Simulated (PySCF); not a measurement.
# C₅H₈O₂S: a tour of settings, part 2 of 2

PySCF 2.14.0. Atoms count from 0. Earlier steps stand in the parts before.

### Step 6. Indirect couplings: BLYP/3-21G

What the job is given:

```
{"job": {"kind": "j", "xc": "BLYP", "basis": "3-21G", "scf": {"damp": 0.2}}, "charge": 0, "multiplicity": 1}
C      2.268426    -0.240957    -0.342889
C      0.799872    -0.231659    -0.185128
C     -0.123138    -1.157608    -0.344552
C     -1.565830    -0.786728    -0.124220
C     -1.639002     0.552663     0.588973
S      0.001222     1.313571     0.289652
O     -0.048202     2.206536    -0.836560
O      0.550707     1.832300     1.513285
H      2.547870     0.462363    -1.127210
H      2.728672     0.101385     0.583663
H      2.639511    -1.232303    -0.594739
H      0.089813    -2.171158    -0.650946
H     -2.057602    -0.731315    -1.099771
H     -2.066596    -1.571587     0.447270
H     -1.725824     0.449448     1.665754
H     -2.407497     1.213994     0.206008
```

Level: BLYP/3-21G indirect spin-spin coupling, non-relativistic, gas phase.

The program printed:

```text
damping 0.20 in the first 6 cycles
final grid: 133184 points
cycle   1  E = -739.3355076287  dE =  1.607e+00  |g| = 1.389e+00  |ddm| = 4.476e+00
cycle   2  E = -738.4417235358  dE =  8.938e-01  |g| = 2.482e+00  |ddm| = 5.852e+00
cycle   3  E = -737.4833214080  dE =  9.584e-01  |g| = 3.394e+00  |ddm| = 7.488e+00
cycle   4  E = -724.0002576186  dE =  1.348e+01  |g| = 6.148e+00  |ddm| = 1.786e+01
cycle   5  E = -666.2305195522  dE =  5.777e+01  |g| = 1.189e+01  |ddm| = 2.701e+01
cycle   6  E = -600.7583188659  dE =  6.547e+01  |g| = 1.031e+01  |ddm| = 4.744e+01
cycle   7  E = -519.2301027092  dE =  8.153e+01  |g| = 9.251e+00  |ddm| = 6.089e+01
cycle   8  E = -677.7545522486  dE = -1.585e+02  |g| = 7.762e+00  |ddm| = 5.173e+01
cycle   9  E = -723.1144969401  dE = -4.536e+01  |g| = 5.315e+00  |ddm| = 3.056e+01
cycle  10  E = -715.3366046569  dE =  7.778e+00  |g| = 7.403e+00  |ddm| = 3.318e+01
cycle  11  E = -738.7851090695  dE = -2.345e+01  |g| = 1.877e+00  |ddm| = 3.088e+01
cycle  12  E = -732.7745376669  dE =  6.011e+00  |g| = 3.761e+00  |ddm| = 1.310e+01
cycle  13  E = -739.4666016122  dE = -6.692e+00  |g| = 9.750e-01  |ddm| = 1.283e+01
cycle  14  E = -739.3637127124  dE =  1.029e-01  |g| = 1.345e+00  |ddm| = 2.850e+00
cycle  15  E = -739.7268848666  dE = -3.632e-01  |g| = 1.617e-01  |ddm| = 1.655e+00
cycle  16  E = -739.7258810641  dE =  1.004e-03  |g| = 1.810e-01  |ddm| = 4.284e-01
cycle  17  E = -739.7338796428  dE = -7.999e-03  |g| = 4.428e-02  |ddm| = 2.524e-01
cycle  18  E = -739.7343550713  dE = -4.754e-04  |g| = 1.008e-02  |ddm| = 6.298e-02
cycle  19  E = -739.7343781859  dE = -2.311e-05  |g| = 2.216e-03  |ddm| = 1.577e-02
cycle  20  E = -739.7343791607  dE = -9.748e-07  |g| = 1.029e-03  |ddm| = 4.323e-03
cycle  21  E = -739.7343794198  dE = -2.590e-07  |g| = 1.810e-04  |ddm| = 1.434e-03
cycle  22  E = -739.7343794269  dE = -7.085e-09  |g| = 5.181e-05  |ddm| = 2.681e-04
cycle  23  E = -739.7343794272  dE = -3.376e-10  |g| = 4.229e-05  |ddm| = 1.294e-04
cycle  24  E = -739.7343794276  dE = -3.890e-10  |g| = 1.628e-05  |ddm| = 7.023e-05
converged SCF energy = -739.7343794276

Indirect spin-spin couplings (Hz)
  i      j    bonds     total        FC       PSO       DSO        SD
  0 C    1 C    1     39.632    40.386    -1.038     0.284         -
  0 C    2 C    2     -0.643    -0.351    -0.264    -0.028         -
  0 C    3 C    3      2.652     2.740    -0.024    -0.065         -
  0 C    4 C    3      0.078     0.113     0.041    -0.075         -
  0 C    5 S    2      1.071     1.161    -0.102     0.012         -
  0 C    6 O    3     -0.006     0.001    -0.019     0.012         -
  0 C    7 O    3      0.012     0.025    -0.015     0.001         -
  0 C    8 H    1    103.649   101.719     1.085     0.845         -
  0 C    9 H    1    104.672   102.768     1.057     0.847         -
  0 C   10 H    1    107.560   105.660     1.097     0.803         -
  0 C   11 H    3      2.603     2.689    -0.045    -0.041         -
  0 C   12 H    4     -1.303    -1.146     0.096    -0.253         -
  0 C   13 H    4     -0.814    -0.650     0.118    -0.282         -
  0 C   14 H    4     -0.154     0.016     0.098    -0.268         -
  0 C   15 H    4     -0.203     0.052     0.124    -0.378         -
  1 C    2 C    1     62.277    68.089    -6.115     0.303         -
  1 C    3 C    2     -0.903    -0.683    -0.255     0.034         -
  1 C    4 C    2     16.174    16.428    -0.296     0.041         -
  1 C    5 S    1     -2.428    -1.737    -0.779     0.087         -
  1 C    6 O    2     -0.309    -0.592     0.272     0.011         -
  1 C    7 O    2     -0.475    -0.730     0.241     0.014         -
  1 C    8 H    2     -7.153    -7.259    -0.031     0.137         -
  1 C    9 H    2     -7.149    -7.239    -0.051     0.141         -
  1 C   10 H    2     -2.472    -2.323    -0.186     0.037         -
  1 C   11 H    2     -0.610     0.746    -1.107    -0.249         -
  1 C   12 H    3      5.530     5.752    -0.062    -0.160         -
  1 C   13 H    3      4.207     4.462     0.052    -0.306         -
  1 C   14 H    3     -0.831    -0.640    -0.082    -0.109         -
  1 C   15 H    3      0.584     0.980    -0.030    -0.366         -
  2 C    3 C    1     32.837    33.387    -0.816     0.267         -
  2 C    4 C    2     -1.367    -1.283    -0.137     0.053         -
  2 C    5 S    2      4.033     4.203    -0.190     0.020         -
  2 C    6 O    3     -0.024     0.129    -0.188     0.034         -
  2 C    7 O    3      0.484     0.393     0.039     0.052         -
  2 C    8 H    3      5.862     6.094     0.050    -0.282         -
  2 C    9 H    3      5.446     5.681     0.072    -0.307         -
  2 C   10 H    3      3.073     3.326    -0.317     0.063         -
  2 C   11 H    1    121.253   119.866     0.300     1.087         -
  2 C   12 H    2     -6.206    -6.325     0.067     0.052         -
  2 C   13 H    2     -5.499    -5.470    -0.035     0.005         -
  2 C   14 H    3      0.430     0.520     0.008    -0.098         -
  2 C   15 H    3      3.924     4.186     0.074    -0.337         -
  3 C    4 C    1     28.650    28.739    -0.358     0.269         -
  3 C    5 S    2      1.615     1.789    -0.196     0.022         -
  3 C    6 O    3      0.179     0.083     0.072     0.023         -
  3 C    7 O    3      0.638     0.341     0.245     0.053         -
  3 C    8 H    4     -1.127    -0.967     0.093    -0.253         -
  3 C    9 H    4     -1.001    -0.838     0.105    -0.268         -
  3 C   10 H    4     -0.413    -0.277     0.079    -0.214         -
  3 C   11 H    2      2.813     2.954     0.013    -0.154         -
  3 C   12 H    1    106.827   104.808     0.974     1.045         -
  3 C   13 H    1    108.605   106.618     0.975     1.012         -
  3 C   14 H    2     -2.390    -2.402     0.040    -0.028         -
  3 C   15 H    2     -2.074    -2.070     0.054    -0.058         -
  4 C    5 S    1     -1.889    -1.518    -0.446     0.075         -
  4 C    6 O    2     -0.208    -0.936     0.705     0.024         -
  4 C    7 O    2     -0.414    -1.045     0.608     0.023         -
  4 C   10 H    4      0.675     0.863     0.102    -0.290         -
  4 C   11 H    3      2.324     2.521     0.183    -0.380         -
  4 C   12 H    2     -2.682    -2.720     0.024     0.014         -
  4 C   13 H    2     -2.300    -2.393     0.113    -0.019         -
  4 C   14 H    1    113.829   111.824     0.830     1.175         -
  4 C   15 H    1    115.654   113.703     0.801     1.150         -
  5 S    8 H    3      0.371     0.409    -0.084     0.046         -
  5 S    9 H    3      0.350     0.384    -0.084     0.050         -
  5 S   10 H    3      3.740     3.791     0.027    -0.078         -
  5 S   11 H    3      5.391     5.493    -0.006    -0.096         -
  5 S   12 H    3     -0.372    -0.286    -0.081    -0.005         -
  5 S   13 H    3      2.927     3.006    -0.012    -0.068         -
  5 S   14 H    2     -0.023     0.049    -0.135     0.063         -
  5 S   15 H    2      0.163     0.240    -0.125     0.048         -
  6 O   14 H    3      0.472    -0.002     0.154     0.320         -
  6 O   15 H    3      0.526     0.478     0.119    -0.071         -
  7 O    9 H    4     -0.166    -0.053     0.059    -0.172         -
  7 O   14 H    3      0.336     0.417     0.031    -0.113         -
  7 O   15 H    3      0.215    -0.027     0.042     0.199         -
  8 H    9 H    2    -15.787   -14.941     1.099    -1.945         -
  8 H   10 H    2    -12.720   -11.528     1.099    -2.292         -
  8 H   11 H    4     -2.620    -1.980     0.364    -1.003         -
  8 H   12 H    5      3.809     4.264     0.228    -0.684         -
  8 H   13 H    5      0.881     1.655     0.508    -1.282         -
  8 H   14 H    5     -0.975    -0.047     0.454    -1.382         -
  8 H   15 H    5     -0.915    -0.064     0.367    -1.218         -
  9 H   10 H    2    -12.207   -10.996     1.093    -2.305         -
  9 H   11 H    4     -2.420    -1.713     0.417    -1.124         -
  9 H   12 H    5      2.149     2.954     0.501    -1.305         -
  9 H   13 H    5      2.045     2.642     0.362    -0.959         -
  9 H   14 H    5     -0.471    -0.014     0.147    -0.605         -
  9 H   15 H    5     -0.894     0.101     0.446    -1.441         -
 10 H   11 H    4      0.202    -0.357    -0.520     1.079         -
 10 H   12 H    5     -0.305     0.179     0.322    -0.806         -
 10 H   13 H    5     -0.329     0.119     0.323    -0.771         -
 10 H   14 H    5     -0.691    -0.051     0.380    -1.020         -
 10 H   15 H    5     -0.499     0.358     0.492    -1.348         -
 11 H   12 H    3      1.602     1.946     0.301    -0.644         -
 11 H   13 H    3      4.023     4.029     0.089    -0.095         -
 11 H   14 H    4     -1.144    -0.377     0.572    -1.339         -
 11 H   15 H    4     -1.110    -0.110     0.755    -1.754         -
 12 H   13 H    2    -14.948   -14.241     1.082    -1.789         -
 12 H   14 H    3      5.317     6.608     0.932    -2.222         -
 12 H   15 H    3      7.376     6.976    -0.264     0.664         -
 13 H   14 H    3      7.684     7.393    -0.260     0.551         -
 13 H   15 H    3      0.145     0.907     0.567    -1.329         -
 14 H   15 H    2    -11.411   -10.731     1.060    -1.740         -
```

It took 20 s on 1 thread of Arm Neoverse V1, shared host; peak memory 0.48 GiB.

The basis is not made for couplings: without tight functions at the nuclei these values are rough.

Beyond four bonds or across contacts, the largest of 1 Hz or more: H8–H12 3.8 Hz, H9–H12 2.1 Hz, H9–H13 2.0 Hz.

Couplings of 1 Hz or more over one to four bonds, nine at most for each number, with means over like pairs (isotopes 13C, 1H, 17O, 33S):

| pair | bonds | J (Hz) | Fermi contact (Hz) | dihedral (°) |
| --- | --- | --- | --- | --- |
| C2–H11 | 1 | 121.3 | 119.9 | – |
| C4–H14 | 1 | 114.7 | 112.8 | – |
| C3–H12 | 1 | 107.7 | 105.7 | – |
| C0–H8 | 1 | 105.3 | 103.4 | – |
| C1–C2 | 1 | 62.3 | 68.1 | – |
| C0–C1 | 1 | 39.6 | 40.4 | – |
| C2–C3 | 1 | 32.8 | 33.4 | – |
| C3–C4 | 1 | 28.6 | 28.7 | – |
| C1–S5 | 1 | -2.4 | -1.7 | – |
| C1–C4 | 2 | 16.2 | 16.4 | – |
| H12–H13 | 2 | -14.9 | -14.2 | – |
| H8–H9 | 2 | -13.6 | -12.5 | – |
| H14–H15 | 2 | -11.4 | -10.7 | – |
| C2–H12 | 2 | -5.9 | -5.9 | – |
| C1–H8 | 2 | -5.6 | -5.6 | – |
| C2–S5 | 2 | 4.0 | 4.2 | – |
| C3–H11 | 2 | 2.8 | 3.0 | – |
| C4–H12 | 2 | -2.5 | -2.6 | – |
| H12–H15 | 3 | 7.5 | 7.2 | 19 |
| S5–H11 | 3 | 5.4 | 5.5 | 179 |
| C1–H12 | 3 | 4.9 | 5.1 | – |
| C2–H8 | 3 | 4.8 | 5.0 | – |
| H11–H12 | 3 | 2.8 | 3.0 | – |
| H12–H14 | 3 | 2.7 | 3.8 | – |
| C0–C3 | 3 | 2.7 | 2.7 | -179 |
| C0–H11 | 3 | 2.6 | 2.7 | 0 |
| C4–H11 | 3 | 2.3 | 2.5 | 167 |
| H8–H11 | 4 | -1.6 | -1.3 | – |
| H11–H14 | 4 | -1.1 | -0.2 | – |
| C0–H12 | 4 | -1.1 | -0.9 | – |

Where two rows join the same classes of atoms, they are different kinds of pair (such as cis and trans), each a mean over its own pairs alone.

Means hide unlike values in this fixed geometry: C1–H8 from -7.2 to -2.5 Hz; H12–H14 from 0.1 to 5.3 Hz. They hold only if the pairs exchange fast.

The spin-dipole term was not solved, so all couplings lack that part.

The response was solved for the nuclei of C, H alone, so couplings that need other nuclei can be missing.

Quadrupole couplings from the field gradients of the same density:

| atom | isotope | eQq/h (MHz) | η |
| --- | --- | --- | --- |
| O6 | 17O | -9.619 | 0.04 |
| O7 | 17O | -9.599 | 0.04 |
| S5 | 33S | 0.938 | 0.33 |

Shifts (PBE0/pcSseg-1, unscaled) and these couplings together give the proton spectrum at 400 MHz below.

1H NMR δ 6.01 (t of sext, J = 2.8, 1.4 Hz, 1H), 2.92 (m, 2H), 2.71 (m, 2H), 2.25 (q, J = 1.5 Hz, 3H).

### Step 7. Comparing the runs: NMR shifts

Isotropic shieldings (ppm) of some atoms, chosen among heavy atoms and hydrogens apart, means over like atoms, with basis size and wall time:

| run | C1 | C3 | C0 | H12 | H8 | S5 | O6 | functions | time |
| --- | --- | --- | --- | --- | --- | --- | --- | --- | --- |
| PBE0/pcSseg-1 | 33.1 | 159.7 | 175.8 | 29.01 | 29.47 | 152 | 100.2 | 183 | 26 s |
| wB97X-D/6-311G** in dimethylsulfoxide | 41.5 | 163.4 | 180.9 | 29.40 | 30.11 | 140 | 132.5 | 200 | 42 s |

### Step 8. Summary of results

What follows sums up all 2 parts.

| quantity | value |
| --- | --- |
| 13C shifts against TMS (PBE0/pcSseg-1) | 153.8, 132.6, 54.8, 27.2, 11.1 ppm |
| 1H shifts against TMS (PBE0/pcSseg-1, means over atoms taken as alike) | 6.01, 2.92, 2.71, 2.25 ppm |
| 33S shifts against CS2 (PBE0/pcSseg-1) | 351 ppm |
| 17O shifts against H2O (PBE0/pcSseg-1, means over atoms taken as alike) | 235.9 ppm |
| lowest singlet (PBE0/def2-SVPD) | 6.20 eV (200 nm), f = 0.004 |
| brightest single state of those computed | state 2, 6.55 eV, f = 0.126 |
| lowest triplet | 4.37 eV |
| largest coupling of the table (BLYP/3-21G) | 1J(C,H) C2–H11, 121.3 Hz |
| range of the shielding of O6 (with its like atoms) | 100.2 to 132.5 ppm |
| property runs in this session | 5, of which 1 failed and 0 gave unsound results |

**Reading.** Single values in the summary come from the first sound run of each kind (PBE0/pcSseg-1; PBE0/def2-SVPD; BLYP/3-21G), which need not be the best level. The most deshielded hydrogen is H11 (hydrogen on an alkene CH), at 6.01 ppm: a vinylic proton, deshielded by the sp2 carbon and the C=C anisotropy. The first singlet state (HOMO−1→LUMO 0.92) lies at 6.20 eV and is weak; of the 6 states computed, the strongest absorption comes from state 2 at 6.55 eV. The lowest triplet lies 1.84 eV below the lowest singlet (triplets in Tamm-Dancoff, singlets in full TDDFT). The basis of BLYP/3-21G has no polarisation functions, so its couplings are far from converged. Of the pairs tabulated at BLYP/3-21G, C2–H11 couples most strongly (121.3 Hz; Fermi contact 119.9 Hz). Couplings across rotatable bonds belong to this one conformer; where others are populated, the observed values are averages. In ppm, O6 (with its like atoms) moves most: its shielding spreads over 32.3 ppm, from 100.2 (PBE0/pcSseg-1) to 132.5 (wB97X-D/6-311G** in dimethylsulfoxide). Couplings from bases without tight functions are rough.
